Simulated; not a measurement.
**Cu started in the widest void in zincblende AlN, 65 atoms, charge +1**

Wanted: path and barrier of the jump (PBEsol and HSE06).

Program: an electronic-structure code, PAW, plane waves. These are calculated values, not measurements.

### 1 The starting cell

65 atoms (32 Al, 32 N, 1 Cu); a = 8.755 Å, b = 8.755 Å, c = 8.755 Å, α = 90.00°, β = 90.00°, γ = 90.00°. All atoms were shaken off their sites by about 0.02 Å along each axis. Defect site 1: (0.375, 0.375, 0.375).

The runs, in order: (2) PBEsol relaxation at the single k point (¼, ¼, ¼), on 1 × NVIDIA GB300 Max-Q with 8 threads of Arm Neoverse-V2; (3) HSE06 single point at the single k point (¼, ¼, ¼), on 1 × NVIDIA GB300 Max-Q with 8 threads of Arm Neoverse-V2; (4) PBEsol band at the single k point (¼, ¼, ¼), on 1 × NVIDIA GB300 Max-Q with 8 threads of Arm Neoverse-V2; (5) HSE06 single point at the single k point (¼, ¼, ¼), on 1 × NVIDIA GB300 Max-Q with 8 threads of Arm Neoverse-V2.

### 2 Relaxing the atoms with PBEsol

Input file in.yaml:

```yaml
crystal:
  lattice:
    - [8.755444, 0.000000, 0.000000]
    - [0.000000, 8.755444, 0.000000]
    - [0.000000, 0.000000, 8.755444]
  atoms:
    - { symbol: Al, position: [0.000190, 0.999909, 0.000623] }
    - { symbol: Al, position: [0.000405, 0.003604, 0.498192] }
    - { symbol: Al, position: [0.001856, 0.498392, 0.998568] }
    - { symbol: Al, position: [0.999363, 0.500319, 0.501735] }
    - { symbol: Al, position: [0.499212, 0.003567, 0.001315] }
    - { symbol: Al, position: [0.502863, 0.000273, 0.504007] }
    - { symbol: Al, position: [0.499715, 0.503733, 0.999746] }
    - { symbol: Al, position: [0.501192, 0.496236, 0.497647] }
    - { symbol: Al, position: [0.246348, 0.248450, 0.002199] }
    - { symbol: Al, position: [0.250069, 0.246130, 0.500119] }
    - { symbol: Al, position: [0.251485, 0.748075, 0.993959] }
    - { symbol: Al, position: [0.251788, 0.745920, 0.500261] }
    - { symbol: Al, position: [0.748126, 0.249423, 0.001415] }
    - { symbol: Al, position: [0.748014, 0.248604, 0.500543] }
    - { symbol: Al, position: [0.753706, 0.753514, 0.007780] }
    - { symbol: Al, position: [0.754118, 0.754763, 0.496887] }
    - { symbol: Al, position: [0.252333, 0.997102, 0.248153] }
    - { symbol: Al, position: [0.250544, 0.000815, 0.748901] }
    - { symbol: Al, position: [0.249777, 0.501887, 0.251061] }
    - { symbol: Al, position: [0.252413, 0.498049, 0.747088] }
    - { symbol: Al, position: [0.749234, 0.996936, 0.253134] }
    - { symbol: Al, position: [0.751079, 0.999294, 0.753093] }
    - { symbol: Al, position: [0.752116, 0.499460, 0.250280] }
    - { symbol: Al, position: [0.746042, 0.499017, 0.751763] }
    - { symbol: Al, position: [0.998785, 0.248542, 0.249322] }
    - { symbol: Al, position: [0.002966, 0.248167, 0.750593] }
    - { symbol: Al, position: [0.002007, 0.749532, 0.248131] }
    - { symbol: Al, position: [0.998158, 0.749885, 0.753016] }
    - { symbol: Al, position: [0.497713, 0.250157, 0.248417] }
    - { symbol: Al, position: [0.499769, 0.250635, 0.747558] }
    - { symbol: Al, position: [0.497904, 0.746688, 0.251146] }
    - { symbol: Al, position: [0.499895, 0.747241, 0.752882] }
    - { symbol: N, position: [0.125206, 0.125070, 0.126289] }
    - { symbol: N, position: [0.125592, 0.124871, 0.626260] }
    - { symbol: N, position: [0.123061, 0.625342, 0.126187] }
    - { symbol: N, position: [0.127333, 0.621937, 0.623362] }
    - { symbol: N, position: [0.625599, 0.122315, 0.122521] }
    - { symbol: N, position: [0.623256, 0.127405, 0.624754] }
    - { symbol: N, position: [0.623280, 0.624512, 0.125770] }
    - { symbol: N, position: [0.622734, 0.622320, 0.625680] }
    - { symbol: N, position: [0.374924, 0.373357, 0.128081] }
    - { symbol: N, position: [0.375482, 0.377097, 0.626799] }
    - { symbol: N, position: [0.377352, 0.872660, 0.125574] }
    - { symbol: N, position: [0.377207, 0.876941, 0.625066] }
    - { symbol: N, position: [0.872273, 0.374716, 0.123115] }
    - { symbol: N, position: [0.873301, 0.371989, 0.624419] }
    - { symbol: N, position: [0.872695, 0.876379, 0.125267] }
    - { symbol: N, position: [0.871769, 0.874738, 0.625679] }
    - { symbol: N, position: [0.372835, 0.125215, 0.378677] }
    - { symbol: N, position: [0.375593, 0.123873, 0.873393] }
    - { symbol: N, position: [0.376485, 0.623580, 0.375921] }
    - { symbol: N, position: [0.376829, 0.627757, 0.874511] }
    - { symbol: N, position: [0.873278, 0.125531, 0.375586] }
    - { symbol: N, position: [0.877286, 0.125532, 0.878390] }
    - { symbol: N, position: [0.872368, 0.626144, 0.372629] }
    - { symbol: N, position: [0.876138, 0.626567, 0.873772] }
    - { symbol: N, position: [0.126246, 0.371755, 0.374281] }
    - { symbol: N, position: [0.126239, 0.375980, 0.867355] }
    - { symbol: N, position: [0.123561, 0.871914, 0.372759] }
    - { symbol: N, position: [0.122653, 0.877124, 0.874541] }
    - { symbol: N, position: [0.628488, 0.376829, 0.377797] }
    - { symbol: N, position: [0.625829, 0.373292, 0.874532] }
    - { symbol: N, position: [0.622378, 0.873012, 0.378063] }
    - { symbol: N, position: [0.626587, 0.873715, 0.873871] }
    - { symbol: Cu, position: [0.374126, 0.374832, 0.374376] }
  symmetry: { detect: false }
kpoints:
  mp_grid: { grid: [1, 1, 1], shift: [0.25, 0.25, 0.25] }
hamiltonian:
  xc: pbesol
total_charge: 1
scf:
  occupations: { method: fermi_dirac, width: 0.01 }
relax:
  f_tol: 0.03
  max_steps: 80
  escape_saddle: false
  adjacent_minimum: "off"
output:
  forces: true
  eigenvalues: true
  populations: true
  charged_corrections: { epsilon: 8.5 }
```

Launch:

```bash
$ dft run in.yaml --threads 8 --pin off --max-ram 118750MiB --runs-dir r --events-out ev --progress --plain --backend cuda --devices 0,
```

From the report of the run (the log itself wasn't saved):

```
                           item             value
                    plane waves             13205
                       k points                 1
                          bands               202
                      electrons               274
SCF iterations of the last step                 3
               free energy (eV)       -35581.1623
        E at zero smearing (eV)       -35581.1623
              Fermi energy (eV)             9.719
           largest force (eV/Å)  0.032 on atom 19
             monopole term (eV)             0.274
```

Run time: 4.6 s. Hardware: 1 × NVIDIA GB300 Max-Q with 8 threads of Arm Neoverse-V2, shared host; peak host memory 1.8 GiB.

Step by step:

```
accepted step  energy change (eV)  largest force component (eV/Å)  SCF cycles
            1               0.000                           5.629           7
            2              -3.455                           2.248           7
            3              -4.281                           0.152           6
            4              -4.291                           0.028           7
            5              -4.291                           0.028           3
```

Largest shifts, less the median shift:

```
atom  shift (Å)      dx      dy      dz
 Al8      0.246   0.125   0.156   0.145
Al29      0.230   0.147  -0.131  -0.119
Al19      0.222  -0.129   0.110  -0.143
Al10      0.205  -0.129  -0.104   0.122
 N40      0.144   0.092   0.092   0.062
 N35      0.119  -0.053   0.064  -0.085
 N34      0.118  -0.075  -0.073   0.056
 N37      0.095   0.064  -0.048  -0.050
```

Distances from the placed atom Cu65:

```
atom  before (Å)  after (Å)  own shift (Å)
Al19       1.894      2.117          0.219
Al10       1.914      2.119          0.209
 Al8       1.879      2.120          0.248
Al29       1.892      2.122          0.227
 N57       2.170      2.196          0.034
 N51       2.178      2.198          0.024
 N41       2.156      2.200          0.038
 N42       2.210      2.200          0.021
```

At the single k point (¼, ¼, ¼) the filled levels end at 8.351 eV and the empty ones begin at 11.084 eV, a spacing of 2.73 eV.

### 3 HSE06 single point

Input file in.yaml:

```yaml
crystal:
  lattice:
    - [8.755444, 0.000000, 0.000000]
    - [0.000000, 8.755444, 0.000000]
    - [0.000000, 0.000000, 8.755444]
  atoms:
    - { symbol: Al, position: [0.999733, 0.999316, 0.999876] }
    - { symbol: Al, position: [0.996765, 0.996245, 0.499996] }
    - { symbol: Al, position: [0.996806, 0.499452, 0.996798] }
    - { symbol: Al, position: [0.999242, 0.500523, 0.501145] }
    - { symbol: Al, position: [0.499929, 0.996384, 0.996953] }
    - { symbol: Al, position: [0.500996, 0.998765, 0.501072] }
    - { symbol: Al, position: [0.500930, 0.500559, 0.999397] }
    - { symbol: Al, position: [0.515293, 0.513980, 0.514690] }
    - { symbol: Al, position: [0.248930, 0.248464, 0.999224] }
    - { symbol: Al, position: [0.235212, 0.234250, 0.514540] }
    - { symbol: Al, position: [0.249921, 0.752580, 0.996937] }
    - { symbol: Al, position: [0.249086, 0.750319, 0.501111] }
    - { symbol: Al, position: [0.752959, 0.249428, 0.997072] }
    - { symbol: Al, position: [0.750977, 0.248452, 0.501072] }
    - { symbol: Al, position: [0.750163, 0.749741, 0.999937] }
    - { symbol: Al, position: [0.753051, 0.752635, 0.500094] }
    - { symbol: Al, position: [0.248935, 0.998596, 0.248921] }
    - { symbol: Al, position: [0.249883, 0.996406, 0.753237] }
    - { symbol: Al, position: [0.234869, 0.514386, 0.235295] }
    - { symbol: Al, position: [0.249137, 0.500448, 0.750764] }
    - { symbol: Al, position: [0.752917, 0.996528, 0.250002] }
    - { symbol: Al, position: [0.750208, 0.999335, 0.750287] }
    - { symbol: Al, position: [0.750991, 0.500602, 0.249011] }
    - { symbol: Al, position: [0.753047, 0.499539, 0.753299] }
    - { symbol: Al, position: [0.999086, 0.248400, 0.248951] }
    - { symbol: Al, position: [0.996896, 0.249469, 0.753192] }
    - { symbol: Al, position: [0.996888, 0.752658, 0.249973] }
    - { symbol: Al, position: [0.999795, 0.749679, 0.750283] }
    - { symbol: Al, position: [0.514394, 0.235103, 0.235393] }
    - { symbol: Al, position: [0.500974, 0.248485, 0.750946] }
    - { symbol: Al, position: [0.500952, 0.750323, 0.249072] }
    - { symbol: Al, position: [0.499972, 0.752590, 0.753185] }
    - { symbol: N, position: [0.124868, 0.124386, 0.124938] }
    - { symbol: N, position: [0.116959, 0.116528, 0.633188] }
    - { symbol: N, position: [0.116918, 0.632656, 0.117056] }
    - { symbol: N, position: [0.124970, 0.624992, 0.625504] }
    - { symbol: N, position: [0.632804, 0.116757, 0.117349] }
    - { symbol: N, position: [0.625477, 0.124476, 0.625480] }
    - { symbol: N, position: [0.625442, 0.624943, 0.125039] }
    - { symbol: N, position: [0.633175, 0.632745, 0.633328] }
    - { symbol: N, position: [0.374984, 0.374647, 0.123972] }
    - { symbol: N, position: [0.375373, 0.374701, 0.626543] }
    - { symbol: N, position: [0.375142, 0.874623, 0.124495] }
    - { symbol: N, position: [0.375140, 0.874799, 0.625940] }
    - { symbol: N, position: [0.875146, 0.374672, 0.124446] }
    - { symbol: N, position: [0.875224, 0.374738, 0.626018] }
    - { symbol: N, position: [0.875019, 0.874724, 0.124243] }
    - { symbol: N, position: [0.875086, 0.874627, 0.626244] }
    - { symbol: N, position: [0.374978, 0.123431, 0.375212] }
    - { symbol: N, position: [0.375134, 0.123932, 0.875213] }
    - { symbol: N, position: [0.375248, 0.626000, 0.375283] }
    - { symbol: N, position: [0.375136, 0.625399, 0.875319] }
    - { symbol: N, position: [0.875119, 0.123894, 0.375205] }
    - { symbol: N, position: [0.875088, 0.123706, 0.875261] }
    - { symbol: N, position: [0.875248, 0.625415, 0.375297] }
    - { symbol: N, position: [0.875068, 0.625685, 0.875219] }
    - { symbol: N, position: [0.123640, 0.374557, 0.375170] }
    - { symbol: N, position: [0.124494, 0.374697, 0.875189] }
    - { symbol: N, position: [0.124469, 0.874628, 0.375212] }
    - { symbol: N, position: [0.124078, 0.874658, 0.875273] }
    - { symbol: N, position: [0.626730, 0.374823, 0.375353] }
    - { symbol: N, position: [0.625765, 0.374687, 0.875377] }
    - { symbol: N, position: [0.625780, 0.874756, 0.375274] }
    - { symbol: N, position: [0.626131, 0.874687, 0.875192] }
    - { symbol: Cu, position: [0.374401, 0.375011, 0.375255] }
  symmetry: { detect: false }
kpoints:
  mp_grid: { grid: [1, 1, 1], shift: [0.25, 0.25, 0.25] }
hamiltonian:
  xc: hse06
total_charge: 1
scf:
  occupations: { method: fermi_dirac, width: 0.01 }
output:
  forces: true
  eigenvalues: true
  populations: true
  charged_corrections: { epsilon: 8.5 }
  eigenstates: { kpoints: [[0.25, 0.25, 0.25]], e_range: [-6.0, 6.0], localisation: true }
```

Launch:

```bash
$ dft run in.yaml --threads 8 --pin off --max-ram 118750MiB --runs-dir r --events-out ev --progress --plain --backend cuda --devices 0,
```

The log of this run was not kept. Its report gave:

```
                   item             value
            plane waves             13205
               k points                 1
                  bands               202
              electrons               274
         SCF iterations                16
   outer exchange loops                 2
       free energy (eV)       -36216.3053
E at zero smearing (eV)       -36216.3053
      Fermi energy (eV)             9.451
   largest force (eV/Å)  0.169 on atom 40
     monopole term (eV)             0.274
```

It took 13 s on 1 × NVIDIA GB300 Max-Q with 8 threads of Arm Neoverse-V2, shared host; peak host memory 2.7 GiB.

Top filled level 7.251 eV, lowest empty level 11.657 eV: 4.41 eV apart at the single k point (¼, ¼, ¼).

Frontier states and how far they spread:

```
level (eV)  spin  filling  atoms sharing it  main element  its share  largest atom
     -0.01  both     2.00               5.0             N       0.51   Cu65 (0.40)
      0.00  both     2.00               5.0             N       0.51   Cu65 (0.40)
      4.41  both     0.00              59.3            Al       0.62             –
      4.41  both     0.00              60.0            Al       0.63             –
      4.41  both     0.00              56.7            Al       0.64             –
```

On these atoms HSE06 leaves forces up to 0.17 eV/Å (on N40), as they were relaxed at another level of theory (and may have been on other k points).

### 4 Nudged elastic band for the jump

in.yaml: that of step 3 with these lines changed.

```diff
@@ -75,3 +75,3 @@
 hamiltonian:
-  xc: hse06
+  xc: pbesol
 total_charge: 1
@@ -79,7 +79,72 @@
   occupations: { method: fermi_dirac, width: 0.01 }
-output:
-  forces: true
-  eigenvalues: true
-  populations: true
-  charged_corrections: { epsilon: 8.5 }
-  eigenstates: { kpoints: [[0.25, 0.25, 0.25]], e_range: [-6.0, 6.0], localisation: true }
+neb:
+  images: 5
+  f_tol: 0.06
+  max_iterations: 90
+  relax_end_points: true
+  final_atoms:
+    - { symbol: Al, position: [0.999733, 0.999316, 0.999876] }
+    - { symbol: Al, position: [0.996765, 0.996245, 0.499996] }
+    - { symbol: Al, position: [0.996806, 0.499452, 0.996798] }
+    - { symbol: Al, position: [0.999242, 0.500523, 0.501145] }
+    - { symbol: Al, position: [0.499929, 0.996384, 0.996953] }
+    - { symbol: Al, position: [0.500996, 0.998765, 0.501072] }
+    - { symbol: Al, position: [0.500930, 0.500559, 0.999397] }
+    - { symbol: Al, position: [0.515293, 0.513980, 0.514690] }
+    - { symbol: Al, position: [0.248930, 0.248464, 0.999224] }
+    - { symbol: Al, position: [0.235212, 0.234250, 0.514540] }
+    - { symbol: Al, position: [0.249921, 0.752580, 0.996937] }
+    - { symbol: Al, position: [0.249086, 0.750319, 0.501111] }
+    - { symbol: Al, position: [0.752959, 0.249428, 0.997072] }
+    - { symbol: Al, position: [0.750977, 0.248452, 0.501072] }
+    - { symbol: Al, position: [0.750163, 0.749741, 0.999937] }
+    - { symbol: Al, position: [0.753051, 0.752635, 0.500094] }
+    - { symbol: Al, position: [0.248935, 0.998596, 0.248921] }
+    - { symbol: Al, position: [0.249883, 0.996406, 0.753237] }
+    - { symbol: Al, position: [0.234869, 0.514386, 0.235295] }
+    - { symbol: Al, position: [0.249137, 0.500448, 0.750764] }
+    - { symbol: Al, position: [0.752917, 0.996528, 0.250002] }
+    - { symbol: Al, position: [0.750208, 0.999335, 0.750287] }
+    - { symbol: Al, position: [0.750991, 0.500602, 0.249011] }
+    - { symbol: Al, position: [0.753047, 0.499539, 0.753299] }
+    - { symbol: Al, position: [0.999086, 0.248400, 0.248951] }
+    - { symbol: Al, position: [0.996896, 0.249469, 0.753192] }
+    - { symbol: Al, position: [0.996888, 0.752658, 0.249973] }
+    - { symbol: Al, position: [0.999795, 0.749679, 0.750283] }
+    - { symbol: Al, position: [0.514394, 0.235103, 0.235393] }
+    - { symbol: Al, position: [0.500974, 0.248485, 0.750946] }
+    - { symbol: Al, position: [0.500952, 0.750323, 0.249072] }
+    - { symbol: Al, position: [0.499972, 0.752590, 0.753185] }
+    - { symbol: N, position: [0.124868, 0.124386, 0.124938] }
+    - { symbol: N, position: [0.116959, 0.116528, 0.633188] }
+    - { symbol: N, position: [0.116918, 0.632656, 0.117056] }
+    - { symbol: N, position: [0.124970, 0.624992, 0.625504] }
+    - { symbol: N, position: [0.632804, 0.116757, 0.117349] }
+    - { symbol: N, position: [0.625477, 0.124476, 0.625480] }
+    - { symbol: N, position: [0.625442, 0.624943, 0.125039] }
+    - { symbol: N, position: [0.633175, 0.632745, 0.633328] }
+    - { symbol: N, position: [0.374984, 0.374647, 0.123972] }
+    - { symbol: N, position: [0.375373, 0.374701, 0.626543] }
+    - { symbol: N, position: [0.375142, 0.874623, 0.124495] }
+    - { symbol: N, position: [0.375140, 0.874799, 0.625940] }
+    - { symbol: N, position: [0.875146, 0.374672, 0.124446] }
+    - { symbol: N, position: [0.875224, 0.374738, 0.626018] }
+    - { symbol: N, position: [0.875019, 0.874724, 0.124243] }
+    - { symbol: N, position: [0.875086, 0.874627, 0.626244] }
+    - { symbol: N, position: [0.374978, 0.123431, 0.375212] }
+    - { symbol: N, position: [0.375134, 0.123932, 0.875213] }
+    - { symbol: N, position: [0.375248, 0.626000, 0.375283] }
+    - { symbol: N, position: [0.375136, 0.625399, 0.875319] }
+    - { symbol: N, position: [0.875119, 0.123894, 0.375205] }
+    - { symbol: N, position: [0.875088, 0.123706, 0.875261] }
+    - { symbol: N, position: [0.875248, 0.625415, 0.375297] }
+    - { symbol: N, position: [0.875068, 0.625685, 0.875219] }
+    - { symbol: N, position: [0.123640, 0.374557, 0.375170] }
+    - { symbol: N, position: [0.124494, 0.374697, 0.875189] }
+    - { symbol: N, position: [0.124469, 0.874628, 0.375212] }
+    - { symbol: N, position: [0.124078, 0.874658, 0.875273] }
+    - { symbol: N, position: [0.626730, 0.374823, 0.375353] }
+    - { symbol: N, position: [0.625765, 0.374687, 0.875377] }
+    - { symbol: N, position: [0.625780, 0.874756, 0.375274] }
+    - { symbol: N, position: [0.626131, 0.874687, 0.875192] }
+    - { symbol: Cu, position: [0.499401, 0.500011, 0.250255] }
```

Launch:

```bash
$ dft run in.yaml --threads 8 --pin off --max-ram 118750MiB --runs-dir r --events-out ev --progress --plain --backend cuda --devices 0,
```

From the report of the run (the log itself wasn't saved):

```
                           item             value
                    plane waves             13205
                       k points                 1
                          bands               202
                      electrons               274
SCF iterations of the last step                 6
               free energy (eV)       -35581.1415
        E at zero smearing (eV)       -35581.1415
              Fermi energy (eV)             9.614
           largest force (eV/Å)  0.035 on atom 19
```

Wall time 24 s (1 × NVIDIA GB300 Max-Q with 8 threads of Arm Neoverse-V2, shared host); peak host memory 2.2 GiB.

The converged band, image by image:

```
image  path (Å)  energy (eV)  Cu65: x      y  z (Å)
    0      0.00        0.000    3.287  3.286  3.291
    1      0.36        0.021    3.445  3.442  3.129
    2      0.72       -0.081    3.631  3.628  2.941
    3      1.08       -0.494    3.830  3.826  2.739
    4      1.44       -1.159    4.029  4.025  2.537
    5      1.80       -1.769    4.216  4.213  2.346
    6      2.16       -2.015    4.374  4.370  2.186
```

At the highest image the nearest atoms to Cu65 are N51 at 2.06 Å, N61 at 2.06 Å, N41 at 2.06 Å, Al8 at 2.09 Å, Al19 at 2.09 Å.

The barrier read from these images is 0.02 eV, at the single k point (¼, ¼, ¼) in a cell of 65 atoms.

(Part 1 of 2 ends here.)
